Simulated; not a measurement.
# Li2SnF4: one candidate of a structure search, part 2 of 3

The task: take a trial cell of Li2SnF4 to zero force and stress.

DFT PBE, scalar-relativistic, plane waves, PAW.

### 4 Final relaxation

The end of the coarse run is made exact in the group found at a tolerance of 0.06 Å and reduced to its primitive cell.

input.yaml

```yaml
crystal:
  lattice:
    - [3.8763342072, 0.0, 0.0]
    - [-1.9381671036, 3.357003897, 0.0]
    - [0.0, 0.0, 9.0974947636]
  atoms:
    - { symbol: Li, position: [0.3333333333, 0.6666666667, 0.4905698389] }
    - { symbol: Li, position: [0.6666666667, 0.3333333333, 0.2804805505] }
    - { symbol: Sn, position: [0.3333333333, 0.6666666667, 0.9225322137] }
    - { symbol: F, position: [0.3333333333, 0.6666666667, 0.2454901683] }
    - { symbol: F, position: [0.3333333333, 0.6666666667, 0.70327968] }
    - { symbol: F, position: [0.6666666667, 0.3333333333, 0.4705552964] }
    - { symbol: F, position: [0.6666666667, 0.3333333333, 0.8870922522] }
basis:
  ecutwfc: 420
kpoints:
  mp_grid: { grid: [12, 12, 4] }
hamiltonian:
  xc: pbe
scf:
  occupations: { method: gaussian, width: 0.02 }
output:
  forces: true
  stress: true
  eigenvalues: true
  write_density: true
  write_potential: true
  elf: true
  volumetric_format: npy
relax:
  adjacent_minimum: "off"
  f_tol: 0.01
  max_steps: 80
  cell: { stress_tol: 0.05 }
```

Started as:

```
dft run input.yaml --threads 1 --pin off --max-ram 2560MiB --backend cpu --events-out ev --progress --plain --runs-dir out
```

The program printed:

```text
Warning: RAYON_NUM_THREADS=1 ignored (pool sized by the plan → 1); use --threads N
[... 10 set-up lines as earlier in the session ...]
Crystal: 7 atoms, lattice volume = 118.385 Å³
Basis set: ecut = 420 eV, 2311 PW (Γ), exchange–correlation on 54×54×128 points (8 copies of the dense FFT grid, shifted against one another)
Bands: 31, of which v1, the nominal top of the filled ones, is band 24 counted from 1 (23 counted from 0)
[... 1 set-up line as earlier in the session ...]
Space group: P3m1 (ITA 156), of the structure as read, at distance tolerance 4.9e-5 Å
k-points: 69 of 576 (time reversal used)
[... 10 set-up lines as earlier in the session ...]
SCF iter   1: F=—  HF=-9672.682713 eV  |F-HF|=—  |Δ(HF+E_count)|=         —  Δρ=3.38e-3  dr2=4.11e-2  ethr=1.77e-3  ⟨swp⟩=6.8  Hψ=10758  notcnv=0  defer=1
preconditioner: auto → Resta (q_TF=auto, 2.347 Å⁻¹)  ε∞=2.7  [insulator: Δε(μ)=2.413 eV  Ē_g=17.556 eV  σ=0.020 eV  W_gap=1.00  n_scr=36 (ndim 8)  ℏωp=22.6 eV  f_vac=0.235  D(μ)=0.00/eV (n_scr^D=0)  ε∞_Penn≈2.7]
SCF iter   2: F=—  HF=-9672.672801 eV  |F-HF|=—  |Δ(HF+E_count)|=   9.91e-3  Δρ=1.94e-3  dr2=1.24e-2  ethr=8.57e-5  ⟨swp⟩=2.8  Hψ=3695  notcnv=0  defer=125
SCF iter   3: F=—  HF=-9672.669291 eV  |F-HF|=—  |Δ(HF+E_count)|=   3.51e-3  Δρ=1.24e-3  dr2=4.43e-3  ethr=2.59e-5  ⟨swp⟩=2.1  Hψ=3183  notcnv=0  defer=125
SCF iter   4: F=—  HF=-9672.667858 eV  |F-HF|=—  |Δ(HF+E_count)|=   1.43e-3  Δρ=4.03e-4  dr2=1.98e-4  ethr=9.22e-6  ⟨swp⟩=2.2  Hψ=3181  notcnv=0  defer=125
SCF iter   5: F=—  HF=-9672.667887 eV  |F-HF|=—  |Δ(HF+E_count)|=   2.85e-5  Δρ=2.87e-4  dr2=6.59e-5  ethr=4.13e-7  ⟨swp⟩=2.0  Hψ=3594  notcnv=0  defer=124
SCF iter   6: F=—  HF=-9672.668149 eV  |F-HF|=—  |Δ(HF+E_count)|=   2.62e-4  Δρ=7.25e-5  dr2=4.76e-6  ethr=1.37e-7  ⟨swp⟩=2.0  Hψ=3603  notcnv=0  defer=124
SCF iter   7: F=—  HF=-9672.668152 eV  |F-HF|=—  |Δ(HF+E_count)|=   2.52e-6  Δρ=1.90e-5  dr2=4.34e-7  ethr=9.91e-9  ⟨swp⟩=2.0  Hψ=2981  notcnv=0  defer=124
SCF iter   8: F=-9672.668153 eV  HF=-9672.668153 eV  |F-HF|=5.04e-9  |Δ(HF+E_count)|=   8.43e-7  Δρ=1.00e-5  dr2=7.87e-8  ethr=2.08e-10  ⟨swp⟩=15.5  Hψ=16349  notcnv=0
SCF 1 converged in 8 iterations: F = -9672.668153 eV  dr2 = 7.87e-8
relax step   1: F+E_penalty+E_count = -9672.66815264 eV  Δ(F+E_penalty+E_count) = +0.000e0 eV  max|allowed force component| = 3.243e-2 eV/Å  Δτ_max = 0.0000 Å  P = +0.014 GPa  Ω = 118.385 Å³  (8 SCF iters, dr2 threshold 1.00e-7 eV, accepted)
Crystal: 7 atoms, lattice volume = 118.557 Å³
Initial density: handed on by an earlier stage of this run
Initial wavefunctions: those handed on with the density
iter 1 solved again at ethr=4.27e-7 eV; its pass at ethr=3.10e-3 eV (dr2=2.05e-4 eV) is discarded
SCF iter   1: F=—  HF=-9672.667765 eV  |F-HF|=—  |Δ(HF+E_count)|=         —  Δρ=4.07e-4  dr2=2.04e-4  ethr=4.27e-7  ⟨swp⟩=2.9  Hψ=10635  notcnv=0
preconditioner: auto → Resta (q_TF=auto, 2.347 Å⁻¹)  ε∞=2.7  [insulator: Δε(μ)=2.327 eV  Ē_g=17.550 eV  σ=0.020 eV  W_gap=1.00  n_scr=36 (ndim 8)  ℏωp=22.6 eV  f_vac=0.240  D(μ)=0.00/eV (n_scr^D=0)  ε∞_Penn≈2.7]
SCF iter   2: F=—  HF=-9672.667713 eV  |F-HF|=—  |Δ(HF+E_count)|=   5.20e-5  Δρ=1.69e-4  dr2=1.56e-5  ethr=4.24e-7  ⟨swp⟩=2.0  Hψ=3111  notcnv=0
SCF iter   3: F=—  HF=-9672.667966 eV  |F-HF|=—  |Δ(HF+E_count)|=   2.53e-4  Δρ=6.75e-5  dr2=3.10e-6  ethr=3.26e-8  ⟨swp⟩=2.0  Hψ=3795  notcnv=0
SCF iter   4: F=—  HF=-9672.667966 eV  |F-HF|=—  |Δ(HF+E_count)|=   4.43e-8  Δρ=2.40e-5  dr2=3.63e-7  ethr=6.47e-9  ⟨swp⟩=2.0  Hψ=3380  notcnv=0
SCF iter   5: F=-9672.667966 eV  HF=-9672.667966 eV  |F-HF|=2.39e-8  |Δ(HF+E_count)|=   2.22e-7  Δρ=6.20e-6  dr2=5.01e-8  ethr=1.89e-10  ⟨swp⟩=10.8  Hψ=14845  notcnv=0
SCF 2 converged in 5 iterations: F = -9672.667966 eV  dr2 = 5.01e-8
relax step   2: F+E_penalty+E_count = -9672.66796626 eV  Δ(F+E_penalty+E_count) = +1.864e-4 eV  max|allowed force component| = 1.681e-2 eV/Å  Δτ_max = 0.0043 Å  P = -0.000 GPa  Ω = 118.557 Å³  energy of the carried Pulay correction = -4.632e-4 eV  (5 SCF iters, dr2 threshold 9.09e-8 eV, accepted)
Crystal: 7 atoms, lattice volume = 118.760 Å³
Basis set: ecut = 420 eV, 2335 PW (Γ), exchange–correlation on 54×54×128 points (8 copies of the dense FFT grid, shifted against one another)
iter 1 solved again at ethr=2.32e-6 eV; its pass at ethr=3.10e-3 eV (dr2=1.11e-3 eV) is discarded
SCF iter   1: F=—  HF=-9672.667837 eV  |F-HF|=—  |Δ(HF+E_count)|=         —  Δρ=1.10e-3  dr2=1.09e-3  ethr=2.32e-6  ⟨swp⟩=3.0  Hψ=12147  notcnv=0
preconditioner: auto → Resta (q_TF=auto, 2.346 Å⁻¹)  ε∞=2.7  [insulator: Δε(μ)=2.336 eV  Ē_g=17.548 eV  σ=0.020 eV  W_gap=1.00  n_scr=36 (ndim 8)  ℏωp=22.6 eV  f_vac=0.240  D(μ)=0.00/eV (n_scr^D=0)  ε∞_Penn≈2.7]
SCF iter   2: F=—  HF=-9672.667605 eV  |F-HF|=—  |Δ(HF+E_count)|=   2.31e-4  Δρ=5.04e-4  dr2=1.10e-4  ethr=2.27e-6  ⟨swp⟩=2.0  Hψ=3739  notcnv=0
SCF iter   3: F=—  HF=-9672.667604 eV  |F-HF|=—  |Δ(HF+E_count)|=   1.12e-6  Δρ=1.92e-4  dr2=2.34e-5  ethr=2.29e-7  ⟨swp⟩=2.0  Hψ=3295  notcnv=0
SCF iter   4: F=—  HF=-9672.667862 eV  |F-HF|=—  |Δ(HF+E_count)|=   2.58e-4  Δρ=6.41e-5  dr2=2.56e-6  ethr=4.88e-8  ⟨swp⟩=2.0  Hψ=3795  notcnv=0
SCF iter   5: F=—  HF=-9672.667863 eV  |F-HF|=—  |Δ(HF+E_count)|=   8.39e-7  Δρ=1.46e-5  dr2=2.98e-7  ethr=5.34e-9  ⟨swp⟩=2.9  Hψ=4005  notcnv=0
SCF iter   6: F=—  HF=-9672.667863 eV  |F-HF|=—  |Δ(HF+E_count)|=   1.40e-7  Δρ=1.20e-5  dr2=1.11e-7  ethr=9.99e-11  ⟨swp⟩=10.8  Hψ=15159  notcnv=0
SCF iter   7: F=-9672.667863 eV  HF=-9672.667863 eV  |F-HF|=8.50e-9  |Δ(HF+E_count)|=   8.56e-9  Δρ=3.22e-6  dr2=8.71e-9  ethr=9.99e-11  ⟨swp⟩=8.0  Hψ=12187  notcnv=0
SCF 3 converged in 7 iterations: F = -9672.667863 eV  dr2 = 8.71e-9
relax step   3: F+E_penalty+E_count = -9672.66786287 eV  Δ(F+E_penalty+E_count) = +1.034e-4 eV  max|allowed force component| = 3.156e-2 eV/Å  Δτ_max = 0.0141 Å  P = +0.012 GPa  Ω = 118.760 Å³  energy of the carried Pulay correction = -1.005e-3 eV  (7 SCF iters, dr2 threshold 4.80e-8 eV, accepted)
Crystal: 7 atoms, lattice volume = 118.829 Å³
iter 1 solved again at ethr=2.57e-6 eV; its pass at ethr=3.10e-3 eV (dr2=1.24e-3 eV) is discarded
SCF iter   1: F=—  HF=-9672.666485 eV  |F-HF|=—  |Δ(HF+E_count)|=         —  Δρ=1.61e-3  dr2=1.26e-3  ethr=2.57e-6  ⟨swp⟩=3.0  Hψ=10292  notcnv=0
preconditioner: auto → Resta (q_TF=auto, 2.346 Å⁻¹)  ε∞=2.7  [insulator: Δε(μ)=2.342 eV  Ē_g=17.528 eV  σ=0.020 eV  W_gap=1.00  n_scr=36 (ndim 8)  ℏωp=22.6 eV  f_vac=0.241  D(μ)=0.00/eV (n_scr^D=0)  ε∞_Penn≈2.7]
SCF iter   2: F=—  HF=-9672.666306 eV  |F-HF|=—  |Δ(HF+E_count)|=   1.79e-4  Δρ=7.69e-4  dr2=2.35e-4  ethr=2.57e-6  ⟨swp⟩=2.1  Hψ=3626  notcnv=0
SCF iter   3: F=—  HF=-9672.666308 eV  |F-HF|=—  |Δ(HF+E_count)|=   1.64e-6  Δρ=2.48e-4  dr2=4.66e-5  ethr=4.90e-7  ⟨swp⟩=2.7  Hψ=3543  notcnv=0
SCF iter   4: F=—  HF=-9672.666544 eV  |F-HF|=—  |Δ(HF+E_count)|=   2.36e-4  Δρ=9.63e-5  dr2=9.39e-6  ethr=9.70e-8  ⟨swp⟩=2.0  Hψ=3795  notcnv=0
SCF iter   5: F=—  HF=-9672.666542 eV  |F-HF|=—  |Δ(HF+E_count)|=   2.08e-6  Δρ=2.09e-5  dr2=7.95e-7  ethr=1.96e-8  ⟨swp⟩=2.0  Hψ=2717  notcnv=0
SCF iter   6: F=—  HF=-9672.666542 eV  |F-HF|=—  |Δ(HF+E_count)|=   3.08e-8  Δρ=1.15e-5  dr2=1.16e-7  ethr=1.66e-9  ⟨swp⟩=2.0  Hψ=2987  notcnv=0
SCF iter   7: F=-9672.666542 eV  HF=-9672.666542 eV  |F-HF|=2.27e-8  |Δ(HF+E_count)|=   2.25e-8  Δρ=7.24e-6  dr2=4.52e-8  ethr=1.30e-10  ⟨swp⟩=9.9  Hψ=14365  notcnv=0
SCF 4 converged in 7 iterations: F = -9672.666542 eV  dr2 = 4.52e-8
relax step   4: F+E_penalty+E_count = -9672.66654226 eV  Δ(F+E_penalty+E_count) = +1.321e-3 eV  max|allowed force component| = 1.454e-1 eV/Å  Δτ_max = 0.0208 Å  P = -0.082 GPa  Ω = 118.829 Å³  energy of the carried Pulay correction = -1.190e-3 eV  (7 SCF iters, dr2 threshold 6.23e-8 eV, rejected (line search))
Crystal: 7 atoms, lattice volume = 118.800 Å³
iter 1 solved again at ethr=1.66e-6 eV; its pass at ethr=3.10e-3 eV (dr2=7.97e-4 eV) is discarded
SCF iter   1: F=—  HF=-9672.667807 eV  |F-HF|=—  |Δ(HF+E_count)|=         —  Δρ=1.27e-3  dr2=8.22e-4  ethr=1.66e-6  ⟨swp⟩=3.0  Hψ=10402  notcnv=0
preconditioner: auto → Resta (q_TF=auto, 2.346 Å⁻¹)  ε∞=2.7  [insulator: Δε(μ)=2.332 eV  Ē_g=17.534 eV  σ=0.020 eV  W_gap=1.00  n_scr=36 (ndim 8)  ℏωp=22.6 eV  f_vac=0.241  D(μ)=0.00/eV (n_scr^D=0)  ε∞_Penn≈2.7]
SCF iter   2: F=—  HF=-9672.667637 eV  |F-HF|=—  |Δ(HF+E_count)|=   1.70e-4  Δρ=5.87e-4  dr2=1.28e-4  ethr=1.66e-6  ⟨swp⟩=2.0  Hψ=3441  notcnv=0
SCF iter   3: F=—  HF=-9672.667631 eV  |F-HF|=—  |Δ(HF+E_count)|=   5.54e-6  Δρ=2.05e-4  dr2=2.78e-5  ethr=2.66e-7  ⟨swp⟩=2.0  Hψ=3327  notcnv=0
SCF iter   4: F=—  HF=-9672.667864 eV  |F-HF|=—  |Δ(HF+E_count)|=   2.33e-4  Δρ=7.58e-5  dr2=6.26e-6  ethr=5.78e-8  ⟨swp⟩=2.0  Hψ=3795  notcnv=0
SCF iter   5: F=—  HF=-9672.667862 eV  |F-HF|=—  |Δ(HF+E_count)|=   1.98e-6  Δρ=1.40e-5  dr2=5.74e-7  ethr=1.30e-8  ⟨swp⟩=2.0  Hψ=2723  notcnv=0
SCF iter   6: F=—  HF=-9672.667861 eV  |F-HF|=—  |Δ(HF+E_count)|=   1.08e-6  Δρ=9.01e-6  dr2=7.17e-8  ethr=1.20e-9  ⟨swp⟩=2.0  Hψ=2989  notcnv=0
SCF iter   7: F=—  HF=-9672.667861 eV  |F-HF|=—  |Δ(HF+E_count)|=   6.74e-9  Δρ=5.83e-6  dr2=2.94e-8  ethr=1.49e-10  ⟨swp⟩=2.0  Hψ=3657  notcnv=0
SCF iter   8: F=—  HF=-9672.667861 eV  |F-HF|=—  |Δ(HF+E_count)|=  9.51e-10  Δρ=1.55e-6  dr2=2.34e-9  ethr=6.13e-11  ⟨swp⟩=2.1  Hψ=2946  notcnv=0
SCF iter   9: F=—  HF=-9672.667861 eV  |F-HF|=—  |Δ(HF+E_count)|=  9.31e-10  Δρ=7.29e-7  dr2=4.21e-10  ethr=4.88e-12  ⟨swp⟩=2.0  Hψ=3100  notcnv=0
SCF iter  10: F=-9672.667861 eV  HF=-9672.667861 eV  |F-HF|=5.46e-11  |Δ(HF+E_count)|=  6.00e-11  Δρ=1.37e-7  dr2=2.65e-11  ethr=1.00e-12  ⟨swp⟩=4.9  Hψ=10634  notcnv=0
SCF 5 converged in 10 iterations: F = -9672.667861 eV  dr2 = 2.65e-11
relax step   5: F+E_penalty+E_count = -9672.66786134 eV  Δ(F+E_penalty+E_count) = +1.527e-6 eV  max|allowed force component| = 1.153e-2 eV/Å  Δτ_max = 0.0099 Å  P = +0.004 GPa  Ω = 118.800 Å³  energy of the carried Pulay correction = -1.113e-3 eV  (10 SCF iters, accepted)
Crystal: 7 atoms, lattice volume = 118.804 Å³
iter 1 solved again at ethr=3.14e-8 eV; its pass at ethr=3.10e-3 eV (dr2=1.51e-5 eV) is discarded
SCF iter   1: F=—  HF=-9672.667614 eV  |F-HF|=—  |Δ(HF+E_count)|=         —  Δρ=1.65e-4  dr2=1.50e-5  ethr=3.14e-8  ⟨swp⟩=2.0  Hψ=10600  notcnv=0
preconditioner: auto → Resta (q_TF=auto, 2.346 Å⁻¹)  ε∞=2.7  [insulator: Δε(μ)=2.338 eV  Ē_g=17.536 eV  σ=0.020 eV  W_gap=1.00  n_scr=36 (ndim 8)  ℏωp=22.6 eV  f_vac=0.240  D(μ)=0.00/eV (n_scr^D=0)  ε∞_Penn≈2.7]
SCF iter   2: F=—  HF=-9672.667860 eV  |F-HF|=—  |Δ(HF+E_count)|=   2.46e-4  Δρ=7.99e-5  dr2=2.38e-6  ethr=3.12e-8  ⟨swp⟩=2.0  Hψ=3795  notcnv=0
SCF iter   3: F=—  HF=-9672.667857 eV  |F-HF|=—  |Δ(HF+E_count)|=   2.74e-6  Δρ=1.75e-5  dr2=1.66e-7  ethr=4.95e-9  ⟨swp⟩=2.8  Hψ=3717  notcnv=0
SCF iter   4: F=—  HF=-9672.667857 eV  |F-HF|=—  |Δ(HF+E_count)|=   1.79e-8  Δρ=7.35e-6  dr2=5.05e-8  ethr=3.45e-10  ⟨swp⟩=2.0  Hψ=3085  notcnv=0
SCF iter   5: F=-9672.667857 eV  HF=-9672.667857 eV  |F-HF|=2.10e-9  |Δ(HF+E_count)|=   9.52e-9  Δρ=2.40e-6  dr2=6.51e-9  ethr=1.73e-11  ⟨swp⟩=6.1  Hψ=12449  notcnv=0
SCF 6 converged in 5 iterations: F = -9672.667857 eV  dr2 = 6.51e-9
relax step   6: F+E_penalty+E_count = -9672.66785717 eV  Δ(F+E_penalty+E_count) = +4.175e-6 eV  max|allowed force component| = 7.337e-3 eV/Å  Δτ_max = 0.0019 Å  P = -0.010 GPa  Ω = 118.804 Å³  energy of the carried Pulay correction = -1.123e-3 eV  (5 SCF iters, dr2 threshold 8.31e-9 eV, accepted)
Initial wavefunctions: pseudopotential atomic-orbital guess (no wavefunctions were taken with the density)
iter 1 solved again at ethr=6.09e-8 eV; its pass at ethr=3.10e-3 eV (dr2=2.92e-5 eV) is discarded
SCF iter   1: F=—  HF=-9672.668922 eV  |F-HF|=—  |Δ(HF+E_count)|=         —  Δρ=6.02e-5  dr2=5.72e-7  ethr=6.09e-8  ⟨swp⟩=3.7  Hψ=16992  notcnv=0
preconditioner: auto → Resta (q_TF=auto, 2.346 Å⁻¹)  ε∞=2.7  [insulator: Δε(μ)=2.338 eV  Ē_g=17.535 eV  σ=0.020 eV  W_gap=1.00  n_scr=36 (ndim 8)  ℏωp=22.6 eV  f_vac=0.240  D(μ)=0.00/eV (n_scr^D=0)  ε∞_Penn≈2.7]
SCF iter   2: F=—  HF=-9672.669188 eV  |F-HF|=—  |Δ(HF+E_count)|=   2.66e-4  Δρ=2.99e-5  dr2=1.74e-7  ethr=1.19e-9  ⟨swp⟩=3.0  Hψ=3987  notcnv=0
SCF iter   3: F=—  HF=-9672.669195 eV  |F-HF|=—  |Δ(HF+E_count)|=   6.15e-6  Δρ=1.24e-5  dr2=2.69e-8  ethr=3.63e-10  ⟨swp⟩=2.1  Hψ=2829  notcnv=0
SCF iter   4: F=—  HF=-9672.669196 eV  |F-HF|=—  |Δ(HF+E_count)|=   1.12e-6  Δρ=2.35e-6  dr2=3.76e-9  ethr=5.60e-11  ⟨swp⟩=2.0  Hψ=3243  notcnv=0
SCF iter   5: F=—  HF=-9672.669196 eV  |F-HF|=—  |Δ(HF+E_count)|=   1.56e-9  Δρ=6.63e-7  dr2=3.07e-10  ethr=7.84e-12  ⟨swp⟩=2.0  Hψ=3580  notcnv=0
SCF iter   6: F=-9672.669196 eV  HF=-9672.669196 eV  |F-HF|=3.46e-11  |Δ(HF+E_count)|=  7.64e-11  Δρ=2.62e-7  dr2=6.04e-11  ethr=1.00e-12  ⟨swp⟩=6.1  Hψ=9733  notcnv=0
SCF 7 converged in 6 iterations: F = -9672.669196 eV  dr2 = 6.04e-11
relax step   7: F+E_penalty+E_count = -9672.66919565 eV  Δ(F+E_penalty+E_count) = -1.338e-3 eV  max|allowed force component| = 7.364e-3 eV/Å  Δτ_max = 0.0000 Å  P = +0.012 GPa  Ω = 118.804 Å³  stress off target by 4.24e-2 GPa  SCF on the basis re-selected at this cell (its energy is not comparable with the rows above)  (6 SCF iters)
basis re-selected at this cell: Δ(F+E_penalty+E_count) = -1.338e-3 eV, ΔP = +0.022 GPa vs the last step (what re-selecting the basis moved, of the pressure what is left beyond the Pulay correction that the steps carried, after the strain that the cell walked since its last selection, with what the two solves' SCF thresholds leave and, on support functions, any second-order correction that the steps lacked; it is no measure of the basis error at this ecutwfc). This SCF's stress stands 4.24e-2 GPa from its target on what of the cell is left free (relax.cell.stress_tol is 5.00e-2 GPa) and its largest allowed force component is 7.36e-3 eV/Å (relax.f_tol is 1.00e-2 eV/Å): within both
SCF converged after 6 iterations
Free energy (F): -9672.669196 eV
Harris-Foulkes:  -9672.669196 eV  (|F-HF|=3.46e-11)
Internal energy: -9672.669196 eV  (E = F + TS)
E sigma→0 (E₀):  -9672.669196 eV
Fermi energy:    2.190745 eV
--- Per-component energies (eV) ---
  E_band       = -568.181102
  E_kinetic    = 1054.163864
  E_local      = -4650.947045  (includes V_loc(G=0)·N_el)
  E_nonlocal   = 194.210266
  E_hartree    = 2003.750324
  E_xc         = -724.555296
  E_vxc        = -533.779156  (∫ρ·V_xc dr)
  E_paw        = -4976.924250  (= ΣΔE_a)
  E_vpaw       = -639.337764  (= ΣTr[D̂ρ^β])
  E_aug_tail   = 0.008263  (compensation charges beyond the density's cutoff)
  E_ewald      = -2572.375322
  E_smearing   = -0.000000  (= −TS)
  E_closure    = -0.000000  (closes the sum)
  Σ components = -9672.669196   (vs F -9672.669196, Δ=0.00e0)
--- Forces (eV/Å), atoms counted from 1 ---
  atom   1  Li     0.00000000     0.00000000    -0.00161781
  atom   2  Li     0.00000000    -0.00000000     0.00722765
  atom   3  Sn     0.00000000    -0.00000000    -0.00401139
  atom   4  F      0.00000000    -0.00000000     0.00002078
  atom   5  F      0.00000000    -0.00000000     0.00597835
  atom   6  F      0.00000000     0.00000000    -0.00735579
  atom   7  F     -0.00000000     0.00000000    -0.00018687
  max |Σ_I F_I| component: 5.49e-5 eV/Å
--- Stress (GPa, compression-positive) ---
        0.039318       0.000000      -0.000000
        0.000000       0.039318      -0.000000
       -0.000000      -0.000000      -0.042424
  P = ⅓ Tr σ = 0.0121 GPa (0.121 kbar)
--- Band table (eV; the first three rows and the last of 69) ---
  k-point 0: bands = ["-41.8688", "-41.5078", "-22.6759", "-21.0292", "-19.6064", "-19.6064", "-19.3737", "-19.3737", "-19.0350", "-18.6750", "-18.3642", "-4.8397", "-4.3293", "-4.3293", "-3.8413", "-1.6684", "-1.3431", "-1.3431", "-0.5741", "-0.5741", "-0.3815", "0.0735", "0.1877", "0.1877", "5.2432", "7.0015", "7.0015", "7.2458", "10.0428", "10.8260", "12.4689"]
  k-point 1: bands = ["-41.8688", "-41.5078", "-22.6759", "-21.0293", "-19.6064", "-19.6064", "-19.3737", "-19.3737", "-19.0355", "-18.6727", "-18.3659", "-4.8449", "-4.3293", "-4.3293", "-3.8382", "-1.6118", "-1.3428", "-1.3428", "-0.5753", "-0.5753", "-0.5445", "0.1866", "0.1883", "0.1883", "5.1575", "7.0018", "7.0018", "7.5576", "9.3260", "11.4511", "12.4759"]
  k-point 2: bands = ["-41.8688", "-41.5078", "-22.6759", "-21.0293", "-19.6064", "-19.6064", "-19.3737", "-19.3737", "-19.0360", "-18.6704", "-18.3677", "-4.8500", "-4.3293", "-4.3293", "-3.8349", "-1.5440", "-1.3422", "-1.3422", "-0.6846", "-0.5765", "-0.5765", "0.1890", "0.1890", "0.2661", "5.0821", "7.0021", "7.0021", "8.1241", "8.5756", "11.8575", "12.5105"]
  k-point 68: bands = ["-41.8676", "-41.5071", "-22.6523", "-21.0127", "-19.5602", "-19.4093", "-19.3844", "-19.2914", "-19.0153", "-18.8080", "-18.3697", "-6.5877", "-5.2868", "-3.4978", "-2.7851", "-1.5511", "-1.5334", "-1.1212", "-1.0869", "-0.8141", "-0.0208", "0.0597", "0.1092", "0.9320", "4.3533", "5.1260", "7.7595", "9.2006", "9.8671", "10.7039", "11.5989"]
--- Relaxed structure (6 steps of the walk, 5 accepted, 1 SCFs on fresh bases) ---
  F+E_penalty+E_count = -9672.66919565 eV   max|allowed force component| = 7.364e-3 eV/Å   (the final SCF, on the basis selected at the relaxed cell)
  cell:  # Å, volume = 118.8042 Å³
    - [3.892850794587312, 0.0, -6.081677681261155e-34]
    - [-1.946425397293656, 3.3713076812550495, 9.696699693184839e-33]
    - [-1.427328705465016e-33, 2.545402858079278e-32, 9.05243788066255]
  atoms:
    - { symbol: Li, position: [0.3333333333333333, 0.6666666666666666, 0.4891963870478923] }
    - { symbol: Li, position: [0.6666666666666667, 0.3333333333333332, 0.279991922923391] }
    - { symbol: Sn, position: [0.3333333333333333, 0.6666666666666666, 0.9221240886832441] }
    - { symbol: F, position: [0.3333333333333333, 0.6666666666666666, 0.2460650463123105] }
    - { symbol: F, position: [0.3333333333333333, 0.6666666666666666, 0.7018559046985668] }
    - { symbol: F, position: [0.6666666666666667, 0.3333333333333332, 0.4704397260029023] }
    - { symbol: F, position: [0.6666666666666667, 0.3333333333333332, 0.8903269243316927] }
```

Wall time 4.2 min (1 thread of Intel Xeon at 2.70GHz, shared host); peak memory 0.52 GiB.

Relaxation path:

```
step  energy from step 1 (eV/cell)  largest force component (eV/Å)  pressure (GPa)  volume (Å³)
   1                        0.0000                          0.0324            0.01       118.38
   2                        0.0002                          0.0168            0.00       118.56
   3                        0.0003                          0.0316            0.01       118.76
   4                        0.0016                          0.1454           -0.08       118.83
   5                        0.0003                          0.0115            0.00       118.80
   6                        0.0003                          0.0073           -0.01       118.80
   7                       -0.0010                          0.0074            0.01       118.80
```

Step 1 is the start. Step 7 repeats the geometry before it on a plane-wave basis chosen anew for that cell, so its energy need not be comparable with the rows above. Step 4 was tried and not accepted.

|  | before | after | change |
| --- | --- | --- | --- |
| a (Å) | 3.876 | 3.893 | +0.4 % |
| b (Å) | 3.876 | 3.893 | +0.4 % |
| c (Å) | 9.097 | 9.052 | -0.5 % |
| volume (Å³/atom) | 16.91 | 16.97 | +0.4 % |
| shortest distance (Å) | 1.729 | 1.724 | -0.3 % |
| space group (0.01 Å) | P3m1 | P3m1 | same |

Forces and stress were held to the start's 6 operations: a distortion of lower symmetry was not tested.

Density in a lattice plane of the grid's cell (edges 3.89 and 9.05 Å, at 0.667 of the third edge), which holds Li and Sn and F.

Ten even steps from ' ' (0.01 e/Å³) to '@' (12.07 e/Å³):
```
    ::%%**..        
    --@@##..        
      ::..          
                    
    ..--::          
    ::@@##..        
      --::          
                    
                    
      ++--          
      ::..          
                    
                    
      ::::          
    ::@@##..        
    ..==--          
                    
                    
                    
      ....          
```
Columns run along the first of these edges and rows up along the second, over one cell in 10 and 20 even steps from the bottom left corner. Atoms in the plane (fractional): Li at (0.33, 0.49), Sn at (0.33, 0.92), F at (0.33, 0.25), F at (0.33, 0.70).

ELF in the same plane.

Ten even steps from '0' (0.00) to '9' (0.99):
```
1310023111
1310022121
0121221021
0123320000
0477773000
2685685000
0588873000
0134430000
0002200121
2069910344
2028800344
0000000122
0146630000
1578873000
2685685100
2587874100
0245531000
0001100000
2444444100
2443344100
```
Columns run along the first of these edges and rows up along the second, over one cell in 10 and 20 even steps from the bottom left corner. Atoms in the plane (fractional): Li at (0.33, 0.49), Sn at (0.33, 0.92), F at (0.33, 0.25), F at (0.33, 0.70).

Both are smooth fields of the valence electrons: close to the nuclei they are not physical.

Outside the cores ELF peaks at 0.83 in the shell around F, 0.6 Å from F; 0.83 on the F–Li line, 0.7 Å from F; 0.82 beside F, off the lines to its neighbours, 0.6 Å from F.

[end of part 2 of 3]
